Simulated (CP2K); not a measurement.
# PM3 run of CH3NOSi (SMILES O[SiH]1C=N1)

Aim: the vertical ionisation energy of CH3NOSi at PM3, from 2 runs. 

Program for the calculation: CP2K 2026.2.

2 further runs of the same task are left out: 1 that didn't finish, 1 set aside as unsound or not needed.

## (1) Starting point

CH3NOSi: 7 atoms, total charge 0, spin state singlet. SMILES: `O[SiH]1C=N1`. The shape is that of a GFN2-xTB optimisation. This is one conformer, not always the lowest.

Bond lengths: O1–Si2 1.623 Å, Si2–C3 1.825 Å, Si2–N4 1.792 Å, C3–N4 1.293 Å, O1–H5 0.955 Å, Si2–H6 1.430 Å, C3–H7 1.077 Å. Some angles: O1–Si2–C3 121.7°, O1–Si2–N4 119.4°, C3–Si2–N4 41.9°, Si2–C3–N4 67.7°, Si2–N4–C3 70.4°, O1–Si2–H6 110.8°, C3–Si2–H6 124.0°, N4–Si2–H6 122.7°, Si2–O1–H5 121.0°, Si2–C3–H7 164.8°.

## (2) Energy and gradient at PM3

File qs.inp:

```
&FORCE_EVAL
    METHOD QS
    &DFT
        CHARGE 0
        MULTIPLICITY 1
        &QS
            METHOD PM3
            EPS_DEFAULT 1.0E-10
            &SE
                &COULOMB
                    CUTOFF [angstrom] 50
                    RC_RANGE [angstrom] 0
                &END COULOMB
                &EXCHANGE
                    CUTOFF [angstrom] 50
                    RC_RANGE [angstrom] 0
                &END EXCHANGE
            &END SE
        &END QS
        &POISSON
            PERIODIC NONE
            POISSON_SOLVER ANALYTIC
        &END POISSON
        &SCF
            SCF_GUESS ATOMIC
            EPS_SCF 1.0E-06
            MAX_SCF 100
            ADDED_MOS 2
            &DIAGONALIZATION
                ALGORITHM STANDARD
            &END DIAGONALIZATION
            &MIXING
                METHOD DIRECT_P_MIXING
                ALPHA 0.4
            &END MIXING
        &END SCF
        &PRINT
            &MOMENTS
                PERIODIC F
                REFERENCE COM
                MAX_MOMENT 1
            &END MOMENTS
            &MO ON
                ENERGIES T
                OCCUPATION_NUMBERS T
                NDIGITS 6
                &EACH
                    QS_SCF 0
                &END EACH
                ADD_LAST NUMERIC
            &END MO
            &HIRSHFELD OFF
            &END HIRSHFELD
        &END PRINT
    &END DFT
    &SUBSYS
        &CELL
            ABC [angstrom] 11.1 11.6 10.5
            PERIODIC NONE
        &END CELL
        &COORD
            O     -0.795380     1.050730    -1.142160
            Si    -0.012640     0.585910     0.201110
            C      0.837940    -1.025610     0.305630
            N     -0.320500    -1.044530     0.879160
            H     -1.549940     0.562650    -1.464900
            H      0.309560     1.714790     1.018020
            H      1.530960    -1.843960     0.203130
        &END COORD
        &TOPOLOGY
            &CENTER_COORDINATES
            &END CENTER_COORDINATES
        &END TOPOLOGY
    &END SUBSYS
    &PRINT
        &FORCES ON
        &END FORCES
    &END PRINT
&END FORCE_EVAL
&GLOBAL
    PROJECT qs
    RUN_TYPE ENERGY_FORCE
    PRINT_LEVEL MEDIUM
&END GLOBAL
```

Command:

```console
$ OMP_NUM_THREADS=1 cp2k.psmp -i qs.inp > qs.out 2>&1
```

Log:

```text
CP2K| version string:                                       CP2K version 2026.2
[...]
 GLOBAL| Method name                                                        CP2K
[...]
 GLOBAL| Run type                                                   ENERGY_FORCE
[...]
                             - Atoms:                                          7
[...]
                             - Spherical basis functions:                     19
[...]
 Number of electrons:                                                         22
[...]
     1 P_Mix/Diag. 0.40E+00    0.0     0.70430587       -20.5125784961 -2.05E+01
[...]
    17 DIIS/Diag.  0.27E-06    0.0     0.00000059       -25.4464004328 -1.14E-11
  *** SCF run converged in    17 steps ***
  Core-core repulsion energy [eV]:                           1105.20614158936723
  Core Hamiltonian energy [eV]:                             -1112.22551635103309
  Two-electron integral energy [eV]:                        -1370.82479036588643
  Electronic energy [eV]:                                   -1797.63791153397642
  Total energy [eV]:                                         -692.43176994460907
  Atomic reference energy [eV]:                               691.56573708324436
  Heat of formation [kcal/mol]:                               -19.97119380581224
[...]
 SE_DIPOLE| Moment [Debye]         -0.50242428      -0.77325473       0.72968976
 SE_DIPOLE| Derivative [a.u.]       0.00000000       0.00000000       0.00000000
 ENERGY| Total FORCE_EVAL ( QS ) energy [hartree]            -25.446400432802449
 FORCES| Atomic forces [hartree/bohr]
 FORCES|   Atom     x               y               z               |f|
 FORCES|      1 -2.52772603E-02  4.85729500E-03 -3.71836070E-02   4.52233770E-02
 FORCES|      2  1.58730503E-02 -2.46629102E-02  2.48980947E-02   3.84724315E-02
 FORCES|      3 -1.29389371E-02  1.61309506E-02 -1.47651038E-03   2.07317086E-02
 FORCES|      4  2.67913214E-03 -7.23399646E-03  2.10703789E-03   7.99675325E-03
 FORCES|      5  9.25467875E-03  3.75467379E-03  3.05869882E-03   1.04452043E-02
 FORCES|      6  7.27217240E-03  1.00797267E-02  8.85925508E-03   1.52634132E-02
 FORCES|      7  3.13716381E-03 -2.92573940E-03 -2.62969151E-04   4.29777856E-03
 FORCES| Sum     3.46944695E-16  0.00000000E+00  3.26128013E-16
 FORCES| Total atomic force                                       4.76161845E-16
[...]
```

Run time: 0.45 s. Hardware: 1 thread of Arm Neoverse N1, shared host; peak memory 0.14 GiB.

## (3) The doublet cation at the same level

File gas.inp:

```
&FORCE_EVAL
  METHOD Quickstep
  &DFT
    CHARGE 1
    MULTIPLICITY 2
    UKS T
    # Quickstep
    &QS
      METHOD PM3
      EPS_DEFAULT 1.0E-10
      &SE
        &COULOMB
          CUTOFF [angstrom] 50
          RC_RANGE [angstrom] 0
        &END
        &EXCHANGE
          CUTOFF [angstrom] 50
          RC_RANGE [angstrom] 0
        &END
      &END
    &END
    &POISSON
      PERIODIC NONE
      POISSON_SOLVER ANALYTIC
    &END
    &SCF
      SCF_GUESS ATOMIC
      EPS_SCF 1.0E-06
      MAX_SCF 80
      ADDED_MOS 2
      &DIAGONALIZATION
        ALGORITHM STANDARD
      &END
      &MIXING
        METHOD DIRECT_P_MIXING
        ALPHA 0.4
      &END
    &END
    # extra output
    &PRINT
      &MOMENTS
        PERIODIC F
        REFERENCE COM
        MAX_MOMENT 1
      &END
      &MO ON
        ENERGIES T
        OCCUPATION_NUMBERS T
        NDIGITS 6
        &EACH
          QS_SCF 0
        &END
        ADD_LAST NUMERIC
      &END
      &HIRSHFELD OFF
      &END
    &END
  &END
  &SUBSYS
    &CELL
      ABC 11.1 11.6 10.5
      PERIODIC NONE
    &END
    &COORD
      O     -0.795380     1.050730    -1.142160
      Si    -0.012640     0.585910     0.201110
      C      0.837940    -1.025610     0.305630
      N     -0.320500    -1.044530     0.879160
      H     -1.549940     0.562650    -1.464900
      H      0.309560     1.714790     1.018020
      H      1.530960    -1.843960     0.203130
    &END
    &TOPOLOGY
      &CENTER_COORDINATES
      &END
    &END
  &END
  &PRINT
    &FORCES ON
    &END
  &END
&END
&GLOBAL
  PROJECT gas
  RUN_TYPE ENERGY_FORCE
  PRINT_LEVEL MEDIUM
&END
```

Command:

```console
$ OMP_NUM_THREADS=1 cp2k.psmp -i gas.inp > gas.out 2>&1
```

Log:

```text
CP2K| version string:                                       CP2K version 2026.2
[...]
 GLOBAL| Method name                                                        CP2K
[...]
 GLOBAL| Run type                                                   ENERGY_FORCE
[...]
                             - Atoms:                                          7
[...]
                             - Spherical basis functions:                     19
[...]
 Number of electrons:                                                         11
[...]
     1 P_Mix/Diag. 0.40E+00    0.0     0.36633857       -20.0654110045 -2.01E+01
[...]
    22 DIIS/Diag.  0.24E-06    0.0     0.00000051       -25.1606143845 -5.56E-12
  *** SCF run converged in    22 steps ***
  Core-core repulsion energy [eV]:                           1105.20614158936723
  Core Hamiltonian energy [eV]:                             -1082.18992592110976
  Two-electron integral energy [eV]:                        -1415.34270350591805
  Electronic energy [eV]:                                   -1789.86127767406902
  Total energy [eV]:                                         -684.65513608470167
  Atomic reference energy [eV]:                               691.56573708324436
  Heat of formation [kcal/mol]:                               159.36225750030448
[...]
 SE_DIPOLE| Moment [Debye]         -0.98552293       0.79206971      -0.46797466
 SE_DIPOLE| Derivative [a.u.]       0.00000000       0.00000000       0.00000000
 ENERGY| Total FORCE_EVAL ( QS ) energy [hartree]            -25.160614384548076
 FORCES| Atomic forces [hartree/bohr]
 FORCES|   Atom     x               y               z               |f|
 FORCES|      1 -1.63564056E-02 -1.01252283E-02 -3.79421872E-03   1.96073545E-02
 FORCES|      2 -1.30727772E-02  3.05720365E-02 -7.29631440E-04   3.32577702E-02
 FORCES|      3 -5.64341902E-02 -3.49972771E-02  3.59349519E-02   7.55046223E-02
 FORCES|      4  5.65188197E-02  2.60343194E-03 -2.88468254E-02   6.35082213E-02
 FORCES|      5  8.33195095E-03  5.32792892E-03 -6.34461439E-03   1.17499943E-02
 FORCES|      6  8.58938430E-03  7.26648579E-03  8.55509838E-03   1.41339678E-02
 FORCES|      7  1.24232181E-02 -6.47377828E-04 -4.77476030E-03   1.33249308E-02
 FORCES| Sum     3.33066907E-16  3.05311332E-16  2.56739074E-16
 FORCES| Total atomic force                                       5.19676367E-16
[...]
```

Run time: 0.51 s. Hardware: 1 thread of Arm Neoverse N1, shared host; peak memory 0.14 GiB.

## (4) Results

At PM3:

| quantity | value |
| --- | --- |
| singlet CH3NOSi: total energy | -25.44640 Eh |
| singlet CH3NOSi: dipole moment | 1.18 D |
| singlet CH3NOSi: HOMO energy | -8.24 eV |
| singlet CH3NOSi: LUMO energy | 0.01 eV |
| singlet CH3NOSi: HOMO–LUMO gap | 8.26 eV |
| singlet CH3NOSi: heat of formation at this unrelaxed shape | -20.0 kcal/mol |
| singlet CH3NOSi: largest force on an atom | 2.325 eV/Å |
| doublet cation: total energy | -25.16061 Eh |
| doublet cation: HOMO energy (highest over α and β) | -15.01 eV |
| doublet cation: LUMO energy (lowest over α and β) | -7.49 eV |
| doublet cation: heat of formation at this unrelaxed shape | 159.4 kcal/mol |
| doublet cation: largest force on an atom | 3.883 eV/Å |
| vertical ionisation energy (to the doublet cation) | 7.777 eV |

What this shows: The vertical ionisation energy comes to 7.78 eV (179 kcal/mol). The largest force (singlet CH3NOSi) is 2.33 eV/Å: the shape isn't a stationary point for this species at this level.
